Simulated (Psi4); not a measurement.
**wB97X/6-31G(d) (spherical functions) run of AlGeNH4O (SMILES [NH2][GeH]1[O][AlH]1)**

What is the vertical ionisation energy of AlGeNH4O at wB97X/6-31G* (spherical functions)? The job is set up through a QCSchema input.

The calculation is run with Psi4 1.11.

## 1. The molecule

AlGeNH4O: 8 atoms, total charge 0, spin state singlet. SMILES: `[NH2][GeH]1[O][AlH]1`. Geometry: relaxed at PBE0-D4/def2-TZVP. This is one conformer, not always the lowest.

Bond lengths: N1–Ge2 1.822 Å, Ge2–O3 1.896 Å, Ge2–Al4 2.331 Å, O3–Al4 1.699 Å, N1–H5 1.009 Å, N1–H6 1.008 Å, Ge2–H7 1.543 Å, Al4–H8 1.577 Å. Some angles: N1–Ge2–O3 114.7°, N1–Ge2–Al4 126.9°, O3–Ge2–Al4 46.0°, Ge2–O3–Al4 80.7°, Ge2–Al4–O3 53.4°, N1–Ge2–H7 103.9°, O3–Ge2–H7 108.8°, Al4–Ge2–H7 128.4°, Ge2–N1–H5 116.8°, Ge2–N1–H6 117.5°.

## 2. The energy at wB97X/6-31G(d) (spherical functions)

The input, input.json:

```json
{
 "schema_name": "qcschema_input",
 "schema_version": 1,
 "molecule": {
  "schema_name": "qcschema_molecule",
  "schema_version": 2,
  "symbols": ["N", "Ge", "O", "Al", "H", "H", "H", "H"],
  "geometry": [-1.89104893, 2.51409164, 0.97207512, 0.45183352, 0.00018897, 1.18466931, 2.22515251, -0.65384524, -1.85854564, 0.81541682, -3.50903244, -1.45338836, -1.25213253, 4.30177255, 1.15632342, -3.17870831, 2.40221985, -0.42726708, 2.33929197, 0.9673508, 3.18494441, 0.66461668, -6.13046052, -2.86406891],
  "molecular_charge": 0,
  "molecular_multiplicity": 1,
  "fix_symmetry": "c1",
  "fix_com": true,
  "fix_orientation": true
 },
 "driver": "energy",
 "model": {
  "method": "wb97x",
  "basis": "6-31G*"
 },
 "keywords": {
  "reference": "rks",
  "puream": true,
  "e_convergence": 1e-09,
  "d_convergence": 1e-08,
  "scf_type": "pk",
  "dft_radial_points": 99,
  "dft_spherical_points": 590,
  "scf_properties": ["DIPOLE", "MULLIKEN_CHARGES", "MAYER_INDICES"]
 }
}
```

Launch:

```console
$ psi4 --qcschema input.json -n 1 --memory 2200MB
```

stdout:

```text
[...]
  Running in c1 symmetry.
[...]
  Nuclear repulsion =  340.293350484483142
[...]
  Multiplicity = 1
[...]
  Nalpha       = 32
  Nbeta        = 32
[...]
    Number of basis functions: 86
[...]
   @RKS iter   1: -2449.98272592019930   -2.48803e+00   3.18349e-02 DIIS/ADIIS
[...]
   @RKS iter  14: -2451.53183636269841   -4.09273e-12   4.24387e-09 DIIS
[...]
    Orbital Energies [Eh]
    ---------------------
    Doubly Occupied:
       1A   -398.541273     2A    -56.065392     3A    -49.827304
       4A    -44.352896     5A    -44.351628     6A    -44.351149
       7A    -19.168274     8A    -14.382910     9A     -6.338312
      10A     -4.514333    11A     -4.511146    12A     -4.509855
      13A     -4.258164    14A     -2.811209    15A     -2.806466
      16A     -2.803873    17A     -1.327205    18A     -1.325031
      19A     -1.322597    20A     -1.321103    21A     -1.319468
      22A     -1.032441    23A     -0.960218    24A     -0.638806
      25A     -0.591129    26A     -0.518370    27A     -0.485073
      28A     -0.455646    29A     -0.435035    30A     -0.391576
      31A     -0.357866    32A     -0.305695
[...]
  @RKS Final Energy: -2451.53183636269841
   => Energetics <=
    Nuclear Repulsion Energy =            340.2933504844831418
    One-Electron Energy =               -4090.7994549353352340
    Two-Electron Energy =                1387.4203305237604127
    DFT Exchange-Correlation Energy =     -88.4460624356071889
    Empirical Dispersion Energy =           0.0000000000000000
    VV10 Nonlocal Energy =                  0.0000000000000000
    Total Energy =                      -2451.5318363626984137
[...]
 Multipole Moments:
 ------------------------------------------------------------------------------------
     Multipole            Electronic (a.u.)      Nuclear  (a.u.)        Total (a.u.)
 ------------------------------------------------------------------------------------
 L = 1.  Multiply by 2.5417464519 to convert [e a0] to [Debye]
 Dipole X            :        -28.6495621           28.1960367           -0.4535254
 Dipole Y            :         31.3699536          -31.7026124           -0.3326588
 Dipole Z            :        -12.0330992           12.0014618           -0.0316374
 Magnitude           :                                                    0.5633366
[...]
  Mulliken Charges: (a.u.)
   Center  Symbol    Alpha    Beta     Spin     Total
       1     N     3.90778  3.90778  0.00000 -0.81557
       2    GE    15.84153 15.84153  0.00000  0.31694
       3     O     4.31361  4.31361  0.00000 -0.62722
       4    AL     6.25823  6.25823  0.00000  0.48355
       5     H     0.32817  0.32817  0.00000  0.34366
       6     H     0.33164  0.33164  0.00000  0.33673
       7     H     0.49046  0.49046  0.00000  0.01908
       8     H     0.52858  0.52858  0.00000 -0.05717
   Total alpha = 32.00000, Total beta = 32.00000, Total charge =  0.00000
[...]
```

The result, in JSON:

```text
{
 "driver": "energy",
 "model": {
  "method": "wb97x",
  "basis": "6-31G*"
 },
 "success": true,
 "return_result": -2451.5318363626984,
 "properties": {
  "calcinfo_nbasis": 86,
  "calcinfo_nmo": 86,
  "calcinfo_nalpha": 32,
  "calcinfo_nbeta": 32,
  "calcinfo_natom": 8,
  "nuclear_repulsion_energy": 340.29335048448314,
  "return_energy": -2451.5318363626984,
  "scf_one_electron_energy": -4090.7994549353352,
  "scf_two_electron_energy": 1387.4203305237604,
  "scf_xc_energy": -88.44606243560719,
  "scf_dipole_moment": [-0.45352541319404693, -0.332658847405348, -0.031637421976711266],
  "scf_total_energy": -2451.5318363626984,
  "scf_iterations": 14
 }
}
```

Run time: 22 s. Hardware: 1 thread of Intel Xeon Platinum 8375C at 2.90GHz (Ice Lake), shared host; peak memory 1.2 GiB.

## 3. The doublet cation: energy and forces at U-wB97X/6-31G(d) (spherical functions)

The input, algeh4no.json:

```json
{
  "schema_name": "qcschema_input",
  "schema_version": 1,
  "molecule": {
    "schema_name": "qcschema_molecule",
    "schema_version": 2,
    "symbols": ["N", "Ge", "O", "Al", "H", "H", "H", "H"],
    "geometry": [-1.89104893, 2.51409164, 0.97207512, 0.45183352, 0.00018897, 1.18466931, 2.22515251, -0.65384524, -1.85854564, 0.81541682, -3.50903244, -1.45338836, -1.25213253, 4.30177255, 1.15632342, -3.17870831, 2.40221985, -0.42726708, 2.33929197, 0.9673508, 3.18494441, 0.66461668, -6.13046052, -2.86406891],
    "molecular_charge": 1,
    "molecular_multiplicity": 2,
    "fix_symmetry": "c1",
    "fix_com": true,
    "fix_orientation": true
  },
  "driver": "gradient",
  "model": {
    "method": "wb97x",
    "basis": "6-31G*"
  },
  "keywords": {
    "reference": "uks",
    "puream": true,
    "e_convergence": 1e-09,
    "d_convergence": 1e-08,
    "scf_type": "pk",
    "dft_radial_points": 99,
    "dft_spherical_points": 590,
    "maxiter": 100,
    "scf_properties": ["LOWDIN_CHARGES", "MULLIKEN_CHARGES", "WIBERG_LOWDIN_INDICES"]
  }
}
```

Launch:

```console
$ psi4 --qcschema algeh4no.json -n 1 --memory 2200MB
```

stdout:

```text
[...]
  Running in c1 symmetry.
[...]
  Nuclear repulsion =  340.293350484483142
[...]
  Multiplicity = 2
[...]
  Nalpha       = 32
  Nbeta        = 31
[...]
    Number of basis functions: 86
[...]
   @UKS iter   1: -2449.82721652216469   -2.33252e+00   3.12569e-02 DIIS/ADIIS
[...]
   @UKS iter  20: -2451.22892045283788   -1.04592e-11   6.99967e-09 DIIS
[...]
   @S^2 Observed:                7.590725156E-01
[...]
    Orbital Energies [Eh]
    ---------------------
    Alpha Occupied:
       1A   -398.783437     2A    -56.309649     3A    -50.069602
       4A    -44.595952     5A    -44.593578     6A    -44.593131
       7A    -19.444562     8A    -14.587776     9A     -6.580552
      10A     -4.757863    11A     -4.753099    12A     -4.750833
      13A     -4.500996    14A     -3.053199    15A     -3.051026
      16A     -3.045818    17A     -1.569336    18A     -1.567596
      19A     -1.564299    20A     -1.563381    21A     -1.561626
      22A     -1.305303    23A     -1.159946    24A     -0.873720
      25A     -0.788212    26A     -0.756402    27A     -0.719227
      28A     -0.690385    29A     -0.664773    30A     -0.632831
      31A     -0.579040    32A     -0.557866
[...]
  @UKS Final Energy: -2451.22892045283788
   => Energetics <=
    Nuclear Repulsion Energy =            340.2933504844831418
    One-Electron Energy =               -4075.7512474897021093
    Two-Electron Energy =                1372.5272039035005491
    DFT Exchange-Correlation Energy =     -88.2982273511193370
    Empirical Dispersion Energy =           0.0000000000000000
    VV10 Nonlocal Energy =                  0.0000000000000000
    Total Energy =                      -2451.2289204528374285
  UHF NO Occupations:
  HONO-2 :   30  A 1.9992846
  HONO-1 :   31  A 1.9969380
[...]
 Multipole Moments:
 ------------------------------------------------------------------------------------
     Multipole            Electronic (a.u.)      Nuclear  (a.u.)        Total (a.u.)
 ------------------------------------------------------------------------------------
 L = 1.  Multiply by 2.5417464519 to convert [e a0] to [Debye]
 Dipole X            :        -28.1988694           28.1960367           -0.0028327
 Dipole Y            :         30.0246927          -31.7026124           -1.6779198
 Dipole Z            :        -12.0646381           12.0014618           -0.0631763
 Magnitude           :                                                    1.6791111
[...]
  Mulliken Charges: (a.u.)
   Center  Symbol    Alpha    Beta     Spin     Total
       1     N     3.91938  3.84449  0.07490 -0.76387
       2    GE    15.90740 15.61298  0.29441  0.47962
       3     O     4.44364  4.01313  0.43052 -0.45677
       4    AL     6.17525  6.06192  0.11333  0.76282
       5     H     0.30031  0.29202  0.00830  0.40767
       6     H     0.30685  0.30995 -0.00310  0.38320
       7     H     0.45330  0.41476  0.03854  0.13193
       8     H     0.49385  0.45075  0.04310  0.05540
   Total alpha = 32.00000, Total beta = 31.00000, Total charge =  1.00000
[...]
  -Total Gradient:
     Atom            X                  Y                   Z
    ------   -----------------  -----------------  -----------------
       1       -0.008868702472     0.028843519898     0.008626665392
       2       -0.002461425440    -0.079778421101    -0.019738535014
       3        0.011255594500     0.001282114277    -0.014094018927
       4       -0.007655881865     0.047344239534     0.039691394783
       5       -0.002034239225    -0.004424692760    -0.009090582452
       6        0.005127319574    -0.001091365222     0.002926819187
       7        0.001691120806     0.011062848605    -0.001094506219
       8        0.003014224497    -0.003405933732    -0.007163820384
[...]
```

The result, in JSON:

```text
{
 "driver": "gradient",
 "model": {
  "method": "wb97x",
  "basis": "6-31G*"
 },
 "success": true,
 "return_result": [-0.008868702472086723, 0.028843519897618686, 0.008626665392214627, -0.0024614254395485423, -0.07977842110090747, -0.019738535013624554, 0.01125559450022666, 0.0012821142770930993, -0.014094018926961674, -0.007655881865021724, 0.04734423953391806, 0.03969139478323609, -0.002034239225204293, -0.0044246927603899255, -0.009090582452112526, 0.005127319574050548, -0.0010913652222617918, 0.0029268191874645966, 0.0016911208061343719, 0.011062848604793021, -0.0010945062191688865, 0.0030142244967202607, -0.00340593373241474, -0.007163820384066627],
 "properties": {
  "calcinfo_nbasis": 86,
  "calcinfo_nmo": 86,
  "calcinfo_nalpha": 32,
  "calcinfo_nbeta": 31,
  "calcinfo_natom": 8,
  "nuclear_repulsion_energy": 340.29335048448314,
  "return_energy": -2451.228920452838,
  "return_gradient": [-0.008868702472086723, 0.028843519897618686, 0.008626665392214627, -0.0024614254395485423, -0.07977842110090747, -0.019738535013624554, 0.01125559450022666, 0.0012821142770930993, -0.014094018926961674, -0.007655881865021724, 0.04734423953391806, 0.03969139478323609, -0.002034239225204293, -0.0044246927603899255, -0.009090582452112526, 0.005127319574050548, -0.0010913652222617918, 0.0029268191874645966, 0.0016911208061343719, 0.011062848604793021, -0.0010945062191688865, 0.0030142244967202607, -0.00340593373241474, -0.007163820384066627],
  "scf_one_electron_energy": -4075.751247489702,
  "scf_two_electron_energy": 1372.5272039035005,
  "scf_xc_energy": -88.29822735111934,
  "scf_dipole_moment": [-0.002832742676172728, -1.677919776311235, -0.06317631040265503],
  "scf_total_energy": -2451.228920452838,
  "scf_total_gradient": [-0.008868702472086723, 0.028843519897618686, 0.008626665392214627, -0.0024614254395485423, -0.07977842110090747, -0.019738535013624554, 0.01125559450022666, 0.0012821142770930993, -0.014094018926961674, -0.007655881865021724, 0.04734423953391806, 0.03969139478323609, -0.002034239225204293, -0.0044246927603899255, -0.009090582452112526, 0.005127319574050548, -0.0010913652222617918, 0.0029268191874645966, 0.0016911208061343719, 0.011062848604793021, -0.0010945062191688865, 0.0030142244967202607, -0.00340593373241474, -0.007163820384066627],
  "scf_iterations": 20
 }
}
```

It took 71 s on 1 thread of Intel Xeon Platinum 8375C at 2.90GHz (Ice Lake), shared host; peak memory 1.2 GiB.

## 4. What came out

Level: wB97X/6-31G* (spherical functions).

| quantity | value |
| --- | --- |
| singlet AlGeNH4O: total energy | -2451.53184 Eh |
| singlet AlGeNH4O: dipole moment | 1.43 D |
| singlet AlGeNH4O: HOMO energy | -8.32 eV |
| singlet AlGeNH4O: LUMO energy | 0.76 eV |
| singlet AlGeNH4O: HOMO–LUMO gap | 9.07 eV |
| doublet cation: total energy | -2451.22892 Eh |
| doublet cation: HOMO energy (highest over α and β) | -15.02 eV |
| doublet cation: LUMO energy (lowest over α and β) | -8.25 eV |
| doublet cation: ⟨S²⟩ | 0.759 |
| doublet cation: largest force on an atom | 4.228 eV/Å |
| vertical ionisation energy (to the doublet cation) | 8.243 eV |

In words: Removing an electron at fixed nuclei costs 8.24 eV (795 kJ/mol). −ε(HOMO) before ionisation, 8.32 eV, is 0.08 eV above this ionisation energy. Mulliken charges (singlet AlGeNH4O) run from -0.82 on N1 to +0.48 on Al4. Mulliken charges (doublet cation) run from -0.76 on N1 to +0.76 on Al4; they depend strongly on the basis.
